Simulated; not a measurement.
# RbY3: a trial structure relaxed, part 3 of 3

Aim: relax RbY3 from this start, Ni3Sn (D0_19) type (P6_3/mmc, No. 194), and see where it ends.

DFT PBE, scalar-relativistic, plane waves, PAW. Earlier steps stand in the parts before.

### 4 The relaxation

The input, input.yaml:

```yaml
crystal:
  lattice:
    - [8.20189281, 0.0, 0.0]
    - [-4.100946405, 7.1030475325, 0.0]
    - [0.0, 0.0, 5.7415167137]
  atoms:
    - { symbol: Rb, position: [0.3333333333, 0.6666666667, 0.25] }
    - { symbol: Rb, position: [0.6666666667, 0.3333333333, 0.75] }
    - { symbol: "Y", position: [0.859138811, 0.7182776219, 0.25] }
    - { symbol: "Y", position: [0.140861189, 0.859138811, 0.75] }
    - { symbol: "Y", position: [0.2817223781, 0.140861189, 0.25] }
    - { symbol: "Y", position: [0.140861189, 0.2817223781, 0.75] }
    - { symbol: "Y", position: [0.859138811, 0.140861189, 0.25] }
    - { symbol: "Y", position: [0.7182776219, 0.859138811, 0.75] }
basis:
  ecutwfc: 420
kpoints:
  mp_grid: { grid: [6, 6, 8] }
hamiltonian:
  xc: pbe
scf:
  occupations: { method: gaussian, width: 0.1 }
output:
  forces: true
  stress: true
  eigenvalues: true
relax:
  adjacent_minimum: "off"
  f_tol: 0.01
  max_steps: 80
  cell: { stress_tol: 0.05 }
```

Run with:

```sh
dft run input.yaml --threads 1 --pin off --max-ram 2560MiB --backend cpu --events-out ev --progress --plain --runs-dir out
```

What it wrote:

```text
Warning: RAYON_NUM_THREADS=1 ignored (pool sized by the plan → 1); use --threads N
Engine: dft, aarch64-unknown-linux-gnu
Pseudopotentials: kind: paw
Pseudopotential: Rb, paw, valence charge 9, recommended cutoff 420 eV (normal), Rb.paw
Pseudopotential: Y, paw, valence charge 11, recommended cutoff 420 eV (normal), Y.paw
Functional definition: PBE
  parameter kappa = 0.804
  parameter beta = 0.06672455060314922
  exchange = pbe_x(kappa = kappa, mu = beta*pi^2/3)
  correlation = pbe_c(beta = beta)
Crystal: 8 atoms, lattice volume = 334.492 Å³
Basis set: ecut = 420 eV, 6565 PW (Γ), exchange–correlation on 120×120×80 points (8 copies of the dense FFT grid, shifted against one another)
Bands: 51, of which v1, the nominal top of the filled ones, is band 42 counted from 1 (41 counted from 0)
Symmetry: 24 space group operations
Space group: P63/mmc (ITA 194), of the structure as read, at distance tolerance 6.9e-5 Å
k-points: 35 of 288
Non-local potential: Rb, projectors of the file, l = 0: 3, l = 1: 2, l = 2: 2
Non-local potential: Y, projectors of the file, l = 0: 3, l = 1: 2, l = 2: 2, l = 3: 1
PAW form: soft (Blöchl's): semilocal exchange-correlation on the pseudo side does not see the compensation charge
PAW one-centre angular grid: Rb, 110 points (default); XC on 64 Gauss nodes
PAW one-centre angular grid: Y, 590 points (default); XC on 64 Gauss nodes
Initial density: superposition of atomic densities (neutral atoms: chi_scale 0, normalization atom), corrected by the library's trained network
Initial wavefunctions: pseudopotential atomic-orbital guess
Functional: x = pbe(κ = 0.804, μ = 0.2195149727645171), c = pbe(β = 0.06672455060314922)
SCF iter   1: F=—  HF=-29622.193723 eV  |F-HF|=—  |Δ(HF+E_count)|=         —  Δρ=3.08e-3  dr2=3.88e-2  ethr=1.77e-3  ⟨swp⟩=9.2  Hψ=7642  notcnv=0
preconditioner: auto → Kerker (q_TF=auto, 2.167 Å⁻¹)  [metal: Δε(μ)=0.015 eV  Ē_g=1.711 eV  σ=0.100 eV  W_gap=0.08  n_scr=56 (ndim 8)  ℏωp=9.1 eV  f_vac=0.000  D(μ)=11.66/eV (n_scr^D=82)]
SCF iter   2: F=—  HF=-29622.207575 eV  |F-HF|=—  |Δ(HF+E_count)|=   1.39e-2  Δρ=2.02e-3  dr2=2.36e-2  ethr=4.62e-5  ⟨swp⟩=2.0  Hψ=2244  notcnv=0  defer=1
SCF iter   3: F=—  HF=-29622.208612 eV  |F-HF|=—  |Δ(HF+E_count)|=   1.04e-3  Δρ=5.18e-4  dr2=2.03e-3  ethr=2.81e-5  ⟨swp⟩=3.0  Hψ=3290  notcnv=0  defer=1
SCF iter   4: F=—  HF=-29622.208380 eV  |F-HF|=—  |Δ(HF+E_count)|=   2.32e-4  Δρ=2.21e-4  dr2=3.72e-4  ethr=2.41e-6  ⟨swp⟩=2.1  Hψ=2087  notcnv=0  defer=1
SCF iter   5: F=—  HF=-29622.208359 eV  |F-HF|=—  |Δ(HF+E_count)|=   2.09e-5  Δρ=4.76e-5  dr2=1.26e-5  ethr=4.43e-7  ⟨swp⟩=2.0  Hψ=1987  notcnv=0  defer=1
SCF iter   6: F=—  HF=-29622.208522 eV  |F-HF|=—  |Δ(HF+E_count)|=   1.62e-4  Δρ=1.20e-5  dr2=8.50e-7  ethr=1.50e-8  ⟨swp⟩=2.1  Hψ=2158  notcnv=0  defer=3
SCF iter   7: F=-29622.208522 eV  HF=-29622.208522 eV  |F-HF|=9.11e-9  |Δ(HF+E_count)|=   1.93e-7  Δρ=2.87e-6  dr2=3.88e-8  ethr=1.19e-10  ⟨swp⟩=11.9  Hψ=8389  notcnv=0
SCF 1 converged in 7 iterations: F = -29622.208522 eV  dr2 = 3.88e-8
relax step   1: F+E_penalty+E_count = -29622.20852173 eV  Δ(F+E_penalty+E_count) = +0.000e0 eV  max|allowed force component| = 6.240e-3 eV/Å  Δτ_max = 0.0000 Å  P = +0.168 GPa  Ω = 334.492 Å³  (7 SCF iters, dr2 threshold 1.00e-7 eV, accepted)
Crystal: 8 atoms, lattice volume = 336.791 Å³
Basis set: ecut = 420 eV, 6601 PW (Γ), exchange–correlation on 120×120×80 points (8 copies of the dense FFT grid, shifted against one another)
Initial density: handed on by an earlier stage of this run
Initial wavefunctions: those handed on with the density
iter 1 solved again at ethr=7.34e-7 eV; its pass at ethr=3.10e-3 eV (dr2=6.17e-4 eV) is discarded
SCF iter   1: F=—  HF=-29622.217244 eV  |F-HF|=—  |Δ(HF+E_count)|=         —  Δρ=3.77e-4  dr2=6.13e-4  ethr=7.34e-7  ⟨swp⟩=2.7  Hψ=9414  notcnv=0
preconditioner: auto → Kerker (q_TF=auto, 2.165 Å⁻¹)  [metal: Δε(μ)=0.009 eV  Ē_g=1.711 eV  σ=0.100 eV  W_gap=0.05  n_scr=56 (ndim 8)  ℏωp=9.0 eV  f_vac=0.000  D(μ)=11.11/eV (n_scr^D=82)]
SCF iter   2: F=—  HF=-29622.217171 eV  |F-HF|=—  |Δ(HF+E_count)|=   7.31e-5  Δρ=2.10e-4  dr2=2.31e-4  ethr=7.29e-7  ⟨swp⟩=1.0  Hψ=1785  notcnv=0
SCF iter   3: F=—  HF=-29622.217292 eV  |F-HF|=—  |Δ(HF+E_count)|=   1.21e-4  Δρ=3.38e-5  dr2=1.11e-5  ethr=2.76e-7  ⟨swp⟩=2.1  Hψ=2163  notcnv=0
SCF iter   4: F=—  HF=-29622.217290 eV  |F-HF|=—  |Δ(HF+E_count)|=   2.25e-6  Δρ=1.02e-5  dr2=9.04e-7  ethr=1.32e-8  ⟨swp⟩=2.0  Hψ=2105  notcnv=0
SCF iter   5: F=-29622.217289 eV  HF=-29622.217289 eV  |F-HF|=1.23e-8  |Δ(HF+E_count)|=   1.23e-7  Δρ=3.56e-6  dr2=8.15e-8  ethr=3.49e-10  ⟨swp⟩=6.7  Hψ=7199  notcnv=0
SCF 2 converged in 5 iterations: F = -29622.217289 eV  dr2 = 8.15e-8
relax step   2: F+E_penalty+E_count = -29622.21728937 eV  Δ(F+E_penalty+E_count) = -8.768e-3 eV  max|allowed force component| = 2.955e-2 eV/Å  Δτ_max = 0.0070 Å  P = +0.111 GPa  Ω = 336.791 Å³  energy of the carried Pulay correction = -3.780e-5 eV  (5 SCF iters, dr2 threshold 2.93e-7 eV, accepted)
Crystal: 8 atoms, lattice volume = 354.859 Å³
Basis set: ecut = 420 eV, 6913 PW (Γ), exchange–correlation on 120×120×80 points (8 copies of the dense FFT grid, shifted against one another)
iter 1 solved again at ethr=2.22e-4 eV; its pass at ethr=3.10e-3 eV (dr2=1.87e-1 eV) is discarded
SCF iter   1: F=—  HF=-29622.247398 eV  |F-HF|=—  |Δ(HF+E_count)|=         —  Δρ=4.24e-3  dr2=1.84e-1  ethr=2.22e-4  ⟨swp⟩=1.1  Hψ=9325  notcnv=0
preconditioner: auto → Kerker (q_TF=auto, 2.146 Å⁻¹)  [metal: Δε(μ)=0.009 eV  Ē_g=1.754 eV  σ=0.100 eV  W_gap=0.05  n_scr=56 (ndim 8)  ℏωp=8.8 eV  f_vac=0.000  D(μ)=9.27/eV (n_scr^D=56)]
SCF iter   2: F=—  HF=-29622.227188 eV  |F-HF|=—  |Δ(HF+E_count)|=   2.02e-2  Δρ=2.18e-3  dr2=6.25e-2  ethr=2.20e-4  ⟨swp⟩=1.1  Hψ=1788  notcnv=0
SCF iter   3: F=—  HF=-29622.218756 eV  |F-HF|=—  |Δ(HF+E_count)|=   8.43e-3  Δρ=2.63e-4  dr2=5.59e-4  ethr=7.44e-5  ⟨swp⟩=2.0  Hψ=2126  notcnv=0
SCF iter   4: F=—  HF=-29622.218686 eV  |F-HF|=—  |Δ(HF+E_count)|=   6.96e-5  Δρ=8.67e-5  dr2=6.90e-5  ethr=6.66e-7  ⟨swp⟩=3.0  Hψ=3538  notcnv=0
SCF iter   5: F=—  HF=-29622.218857 eV  |F-HF|=—  |Δ(HF+E_count)|=   1.71e-4  Δρ=2.30e-5  dr2=5.32e-6  ethr=8.21e-8  ⟨swp⟩=2.0  Hψ=2140  notcnv=0
SCF iter   6: F=—  HF=-29622.218857 eV  |F-HF|=—  |Δ(HF+E_count)|=   2.83e-7  Δρ=8.32e-6  dr2=7.12e-7  ethr=6.34e-9  ⟨swp⟩=2.3  Hψ=2766  notcnv=0
SCF iter   7: F=-29622.218857 eV  HF=-29622.218857 eV  |F-HF|=1.37e-8  |Δ(HF+E_count)|=   5.46e-8  Δρ=2.20e-6  dr2=4.12e-8  ethr=1.50e-10  ⟨swp⟩=8.1  Hψ=7647  notcnv=0
SCF 3 converged in 7 iterations: F = -29622.218857 eV  dr2 = 4.12e-8
relax step   3: F+E_penalty+E_count = -29622.21885676 eV  Δ(F+E_penalty+E_count) = -1.567e-3 eV  max|allowed force component| = 1.652e-1 eV/Å  Δτ_max = 0.1038 Å  P = +0.303 GPa  Ω = 354.859 Å³  energy of the carried Pulay correction = -3.201e-4 eV  (7 SCF iters, dr2 threshold 1.26e-7 eV, accepted)
Crystal: 8 atoms, lattice volume = 350.160 Å³
Basis set: ecut = 420 eV, 6841 PW (Γ), exchange–correlation on 120×120×80 points (8 copies of the dense FFT grid, shifted against one another)
iter 1 solved again at ethr=9.69e-5 eV; its pass at ethr=3.10e-3 eV (dr2=8.14e-2 eV) is discarded
SCF iter   1: F=—  HF=-29622.249303 eV  |F-HF|=—  |Δ(HF+E_count)|=         —  Δρ=2.32e-3  dr2=8.42e-2  ethr=9.69e-5  ⟨swp⟩=1.2  Hψ=7888  notcnv=0
preconditioner: auto → Kerker (q_TF=auto, 2.151 Å⁻¹)  [metal: Δε(μ)=0.010 eV  Ē_g=1.712 eV  σ=0.100 eV  W_gap=0.06  n_scr=56 (ndim 8)  ℏωp=8.9 eV  f_vac=0.000  D(μ)=9.76/eV (n_scr^D=58)]
SCF iter   2: F=—  HF=-29622.240223 eV  |F-HF|=—  |Δ(HF+E_count)|=   9.08e-3  Δρ=1.21e-3  dr2=2.86e-2  ethr=9.69e-5  ⟨swp⟩=1.0  Hψ=1786  notcnv=0
SCF iter   3: F=—  HF=-29622.235979 eV  |F-HF|=—  |Δ(HF+E_count)|=   4.24e-3  Δρ=1.71e-4  dr2=2.87e-4  ethr=3.41e-5  ⟨swp⟩=2.0  Hψ=2129  notcnv=0
SCF iter   4: F=—  HF=-29622.236099 eV  |F-HF|=—  |Δ(HF+E_count)|=   1.20e-4  Δρ=5.79e-5  dr2=2.79e-5  ethr=3.41e-7  ⟨swp⟩=2.8  Hψ=3511  notcnv=0
SCF iter   5: F=—  HF=-29622.236097 eV  |F-HF|=—  |Δ(HF+E_count)|=   1.32e-6  Δρ=1.80e-5  dr2=3.24e-6  ethr=3.32e-8  ⟨swp⟩=2.0  Hψ=2146  notcnv=0
SCF iter   6: F=-29622.236097 eV  HF=-29622.236097 eV  |F-HF|=1.67e-7  |Δ(HF+E_count)|=   4.37e-7  Δρ=5.99e-6  dr2=3.41e-7  ethr=9.52e-10  ⟨swp⟩=8.0  Hψ=7017  notcnv=0
SCF 4 converged in 6 iterations: F = -29622.236097 eV  dr2 = 3.41e-7
relax step   4: F+E_penalty+E_count = -29622.23609686 eV  Δ(F+E_penalty+E_count) = -1.724e-2 eV  max|allowed force component| = 3.164e-2 eV/Å  Δτ_max = 0.0532 Å  P = -0.096 GPa  Ω = 350.160 Å³  energy of the carried Pulay correction = -2.469e-4 eV  (6 SCF iters, dr2 threshold 8.00e-7 eV, accepted)
Crystal: 8 atoms, lattice volume = 349.866 Å³
iter 1 solved again at ethr=2.13e-6 eV; its pass at ethr=3.10e-3 eV (dr2=1.79e-3 eV) is discarded
SCF iter   1: F=—  HF=-29622.236921 eV  |F-HF|=—  |Δ(HF+E_count)|=         —  Δρ=2.89e-4  dr2=1.96e-3  ethr=2.13e-6  ⟨swp⟩=2.0  Hψ=7389  notcnv=0
preconditioner: auto → Kerker (q_TF=auto, 2.151 Å⁻¹)  [metal: Δε(μ)=0.009 eV  Ē_g=1.724 eV  σ=0.100 eV  W_gap=0.05  n_scr=56 (ndim 8)  ℏωp=8.9 eV  f_vac=0.000  D(μ)=9.57/eV (n_scr^D=56)]
SCF iter   2: F=—  HF=-29622.236724 eV  |F-HF|=—  |Δ(HF+E_count)|=   1.98e-4  Δρ=1.52e-4  dr2=6.59e-4  ethr=2.13e-6  ⟨swp⟩=1.2  Hψ=1810  notcnv=0
SCF iter   3: F=—  HF=-29622.236611 eV  |F-HF|=—  |Δ(HF+E_count)|=   1.13e-4  Δρ=2.81e-5  dr2=1.87e-5  ethr=7.85e-7  ⟨swp⟩=2.0  Hψ=2104  notcnv=0
SCF iter   4: F=—  HF=-29622.236784 eV  |F-HF|=—  |Δ(HF+E_count)|=   1.73e-4  Δρ=1.24e-5  dr2=7.35e-7  ethr=2.23e-8  ⟨swp⟩=2.0  Hψ=2131  notcnv=0
SCF iter   5: F=—  HF=-29622.236784 eV  |F-HF|=—  |Δ(HF+E_count)|=   5.18e-8  Δρ=3.78e-6  dr2=1.27e-7  ethr=7.45e-11  ⟨swp⟩=7.0  Hψ=7547  notcnv=0
SCF iter   6: F=-29622.236784 eV  HF=-29622.236784 eV  |F-HF|=7.16e-9  |Δ(HF+E_count)|=   2.29e-8  Δρ=1.21e-6  dr2=1.35e-8  ethr=7.45e-11  ⟨swp⟩=4.1  Hψ=5464  notcnv=0
SCF 5 converged in 6 iterations: F = -29622.236784 eV  dr2 = 1.35e-8
relax step   5: F+E_penalty+E_count = -29622.23678358 eV  Δ(F+E_penalty+E_count) = -6.867e-4 eV  max|allowed force component| = 3.797e-3 eV/Å  Δτ_max = 0.0054 Å  P = -0.013 GPa  Ω = 349.866 Å³  energy of the carried Pulay correction = -2.430e-4 eV  (6 SCF iters, dr2 threshold 6.26e-8 eV, accepted)
Initial wavefunctions: pseudopotential atomic-orbital guess (no wavefunctions were taken with the density)
iter 1 solved again at ethr=2.08e-6 eV; its pass at ethr=3.10e-3 eV (dr2=1.75e-3 eV) is discarded
SCF iter   1: F=—  HF=-29622.237443 eV  |F-HF|=—  |Δ(HF+E_count)|=         —  Δρ=2.32e-5  dr2=1.73e-7  ethr=2.08e-6  ⟨swp⟩=4.0  Hψ=11697  notcnv=0
eigensolver tolerance schedule: the retry pair's looser diagonalisation over-reported the residual by 10137.35 of it (diagonalisation noise at an unbounded share of the residual, at the tolerance the schedule requests for it); recorded, not acted on — ethr = c·dr2/N_el stays at c = 1.0e-1
preconditioner: auto → Kerker (q_TF=auto, 2.151 Å⁻¹)  [metal: Δε(μ)=0.013 eV  Ē_g=1.723 eV  σ=0.100 eV  W_gap=0.08  n_scr=56 (ndim 8)  ℏωp=8.9 eV  f_vac=0.000  D(μ)=9.57/eV (n_scr^D=56)]
SCF iter   2: F=—  HF=-29622.236992 eV  |F-HF|=—  |Δ(HF+E_count)|=   4.52e-4  Δρ=1.15e-5  dr2=4.67e-8  ethr=2.05e-10  ⟨swp⟩=3.9  Hψ=4536  notcnv=0
SCF iter   3: F=—  HF=-29622.236994 eV  |F-HF|=—  |Δ(HF+E_count)|=   2.04e-6  Δρ=2.01e-6  dr2=3.81e-9  ethr=5.56e-11  ⟨swp⟩=2.1  Hψ=3021  notcnv=0
SCF iter   4: F=—  HF=-29622.236994 eV  |F-HF|=—  |Δ(HF+E_count)|=   4.36e-8  Δρ=4.49e-7  dr2=9.86e-10  ethr=4.53e-12  ⟨swp⟩=2.8  Hψ=2409  notcnv=0
SCF iter   5: F=—  HF=-29622.236994 eV  |F-HF|=—  |Δ(HF+E_count)|=  7.64e-11  Δρ=1.35e-7  dr2=1.16e-10  ethr=1.17e-12  ⟨swp⟩=2.1  Hψ=2375  notcnv=0
SCF iter   6: F=-29622.236994 eV  HF=-29622.236994 eV  |F-HF|=2.18e-11  |Δ(HF+E_count)|=  7.28e-12  Δρ=3.94e-8  dr2=3.78e-12  ethr=1.00e-12  ⟨swp⟩=6.0  Hψ=6261  notcnv=0
SCF 6 converged in 6 iterations: F = -29622.236994 eV  dr2 = 3.78e-12
relax step   6: F+E_penalty+E_count = -29622.23699391 eV  Δ(F+E_penalty+E_count) = -2.103e-4 eV  max|allowed force component| = 3.780e-3 eV/Å  Δτ_max = 0.0000 Å  P = -0.014 GPa  Ω = 349.866 Å³  stress off target by 1.40e-2 GPa  SCF on the basis re-selected at this cell (its energy is not comparable with the rows above)  (6 SCF iters)
basis re-selected at this cell: Δ(F+E_penalty+E_count) = -2.103e-4 eV, ΔP = -0.000 GPa vs the last step (what re-selecting the basis moved, of the pressure what is left beyond the Pulay correction that the steps carried, after the strain that the cell walked since its last selection, with what the two solves' SCF thresholds leave and, on support functions, any second-order correction that the steps lacked; it is no measure of the basis error at this ecutwfc). This SCF's stress stands 1.40e-2 GPa from its target on what of the cell is left free (relax.cell.stress_tol is 5.00e-2 GPa) and its largest allowed force component is 3.78e-3 eV/Å (relax.f_tol is 1.00e-2 eV/Å): within both
SCF converged after 6 iterations
Free energy (F): -29622.236994 eV
Harris-Foulkes:  -29622.236994 eV  (|F-HF|=2.18e-11)
Internal energy: -29622.189168 eV  (E = F + TS)
E sigma→0 (E₀):  -29622.213081 eV
Entropy (-TS):   -0.047826 eV (-5.978 meV/atom)
Fermi energy:    6.278936 eV
--- Per-component energies (eV) ---
  E_band       = -1092.153775
  E_kinetic    = 2204.986858
  E_local      = -6116.596511  (includes V_loc(G=0)·N_el)
  E_nonlocal   = 650.563476
  E_hartree    = 2010.020997
  E_xc         = -1292.847244
  E_vxc        = -1457.200112  (∫ρ·V_xc dr)
  E_paw        = -22188.451332  (= ΣΔE_a)
  E_vpaw       = -393.949522  (= ΣTr[D̂ρ^β])
  E_aug_tail   = 0.000016  (compensation charges beyond the density's cutoff)
  E_ewald      = -4889.865427
  E_smearing   = -0.047826  (= −TS)
  E_closure    = -0.000000  (closes the sum)
  Σ components = -29622.236994   (vs F -29622.236994, Δ=0.00e0)
--- Forces (eV/Å), atoms counted from 1 ---
  atom   1  Rb    -0.00000000    -0.00000000     0.00000000
  atom   2  Rb     0.00000000     0.00000000     0.00000000
  atom   3  Y     -0.00000000     0.00377953     0.00000000
  atom   4  Y     -0.00327317     0.00188976     0.00000000
  atom   5  Y     -0.00327317    -0.00188976     0.00000000
  atom   6  Y      0.00000000    -0.00377953     0.00000000
  atom   7  Y      0.00327317    -0.00188976     0.00000000
  atom   8  Y      0.00327317     0.00188976     0.00000000
  max |Σ_I F_I| component: 3.25e-18 eV/Å
--- Stress (GPa, compression-positive) ---
       -0.013708      -0.000000       0.000000
       -0.000000      -0.013708       0.000000
        0.000000       0.000000      -0.014018
  P = ⅓ Tr σ = -0.0138 GPa (-0.138 kbar)
--- Band table (eV; the first three rows and the last of 35) ---
  k-point 0: bands = ["-36.8647", "-36.8247", "-36.8247", "-36.7987", "-36.7919", "-36.7919", "-21.1755", "-21.1746", "-17.0643", "-17.0243", "-16.9102", "-16.9102", "-16.9064", "-16.9064", "-16.8997", "-16.8793", "-16.8793", "-16.8464", "-16.6983", "-16.6983", "-16.6945", "-16.6945", "-16.6677", "-16.6571", "-16.6571", "-16.5586", "-5.3945", "-5.3822", "-5.3278", "-5.3278", "-5.3067", "-5.3067", "2.4312", "4.6123", "4.6123", "5.2504", "5.4452", "5.4725", "5.6037", "5.6912", "5.6912", "6.0810", "6.2005", "6.2005", "6.4431", "6.4431", "6.9114", "7.5094", "7.5094", "7.7029", "7.7029"]
  k-point 1: bands = ["-36.8622", "-36.8234", "-36.8234", "-36.8012", "-36.7932", "-36.7932", "-21.1754", "-21.1746", "-17.0566", "-17.0235", "-16.9648", "-16.9648", "-16.8951", "-16.8951", "-16.8935", "-16.8397", "-16.8397", "-16.8397", "-16.7032", "-16.7032", "-16.6991", "-16.6991", "-16.6746", "-16.6430", "-16.6430", "-16.5746", "-5.3975", "-5.3864", "-5.3266", "-5.3266", "-5.3070", "-5.3070", "2.5357", "4.6397", "4.6397", "5.1623", "5.2836", "5.4498", "5.7266", "5.7266", "5.8970", "6.1443", "6.1451", "6.1451", "6.5016", "6.5016", "6.9968", "7.5019", "7.5019", "7.6114", "7.6114"]
  k-point 2: bands = ["-36.8551", "-36.8199", "-36.8199", "-36.8084", "-36.7967", "-36.7967", "-21.1752", "-21.1746", "-17.0394", "-17.0214", "-17.0020", "-17.0020", "-16.9331", "-16.9331", "-16.8710", "-16.8207", "-16.7683", "-16.7683", "-16.7105", "-16.7105", "-16.7016", "-16.7016", "-16.6943", "-16.6275", "-16.6275", "-16.6196", "-5.4048", "-5.3967", "-5.3233", "-5.3233", "-5.3082", "-5.3082", "2.8383", "4.7321", "4.7321", "4.8820", "5.2080", "5.3838", "5.7047", "5.7047", "6.1286", "6.1286", "6.2987", "6.3169", "6.6364", "6.6364", "7.2487", "7.3559", "7.3559", "7.4253", "7.4253"]
  k-point 34: bands = ["-36.8317", "-36.8317", "-36.8084", "-36.8084", "-36.8083", "-36.8083", "-21.1748", "-21.1748", "-17.0161", "-17.0161", "-17.0039", "-17.0039", "-17.0039", "-17.0039", "-16.7600", "-16.7600", "-16.7573", "-16.7573", "-16.7136", "-16.7136", "-16.7102", "-16.7102", "-16.6561", "-16.6561", "-16.6555", "-16.6555", "-5.4142", "-5.4142", "-5.3174", "-5.3174", "-5.3150", "-5.3150", "4.2589", "4.2589", "4.9260", "4.9260", "5.1729", "5.1729", "5.8928", "5.8928", "5.9581", "5.9581", "6.5751", "6.5751", "6.7855", "6.7855", "6.8870", "6.8870", "6.9254", "6.9254", "7.1643"]
--- Relaxed structure (5 steps of the walk, 5 accepted, 1 SCFs on fresh bases) ---
  F+E_penalty+E_count = -29622.23699391 eV   max|allowed force component| = 3.780e-3 eV/Å   (the final SCF, on the basis selected at the relaxed cell)
  cell:  # Å, volume = 349.8660 Å³
    - [8.466168582119685, 0.0, 0.0]
    - [-4.233084291059843, 7.331917064837327, 0.0]
    - [0.0, 0.0, 5.636340561475991]
  atoms:
    - { symbol: Rb, position: [0.33333333333333337, 0.6666666666666669, 0.24999999999999997] }
    - { symbol: Rb, position: [0.6666666666666667, 0.33333333333333337, 0.75] }
    - { symbol: Y, position: [0.8635699991626664, 0.7271399983253325, 0.24999999999999997] }
    - { symbol: Y, position: [0.13643000083733375, 0.8635699991626663, 0.75] }
    - { symbol: Y, position: [0.27286000167466745, 0.13643000083733378, 0.24999999999999997] }
    - { symbol: Y, position: [0.13643000083733378, 0.27286000167466756, 0.75] }
    - { symbol: Y, position: [0.8635699991626663, 0.13643000083733378, 0.24999999999999997] }
    - { symbol: Y, position: [0.7271399983253324, 0.8635699991626663, 0.75] }
```

It took 4.4 min on 1 thread of Arm Neoverse V1, shared host; peak memory 0.77 GiB.

Relaxation path:

| step | energy from step 1 (eV/cell) | largest force component (eV/Å) | pressure (GPa) | volume (Å³) |
| --- | --- | --- | --- | --- |
| 1 | 0.0000 | 0.0062 | 0.17 | 334.49 |
| 2 | -0.0088 | 0.0295 | 0.11 | 336.79 |
| 3 | -0.0103 | 0.1652 | 0.30 | 354.86 |
| 4 | -0.0276 | 0.0316 | -0.10 | 350.16 |
| 5 | -0.0283 | 0.0038 | -0.01 | 349.87 |
| 6 | -0.0285 | 0.0038 | -0.01 | 349.87 |

Step 1 is the start. Step 6 repeats the geometry before it on a plane-wave basis chosen anew for that cell, so its energy need not be comparable with the rows above.

|  | before | after | change |
| --- | --- | --- | --- |
| a (Å) | 8.202 | 8.466 | +3.2 % |
| b (Å) | 8.202 | 8.466 | +3.2 % |
| c (Å) | 5.742 | 5.636 | -1.8 % |
| volume (Å³/atom) | 41.81 | 43.73 | +4.6 % |
| shortest distance (Å) | 3.466 | 3.456 | -0.3 % |
| space group (0.01 Å) | P6_3/mmc | P6_3/mmc | same |

The run keeps the 24 symmetry operations of the start, so it could not have lowered the symmetry.

### 5 Results

The summary covers parts 1 to 3. Changes of volume or cell count from the first structure of part 1.

Formation energies count from the elements, computed with the same settings in runs not shown here.

```
                          quantity                                                                       value
                              cell  a = 8.466 Å, b = 8.466 Å, c = 5.636 Å, α = 90.00°, β = 90.00°, γ = 120.00°
                       space group                                                          P6_3/mmc (No. 194)
                            volume                                                               43.73 Å³/atom
                   gap on the mesh                                                                none (metal)
formation energy from the elements                                                              +0.563 eV/atom
```

In words: The space group stayed P6_3/mmc, and from the first guess the volume went from 30.73 to 43.73 Å³/atom. The formation energy of +0.56 eV/atom is positive, so the elements lie lower than this structure; another structure of the compound can lie lower.
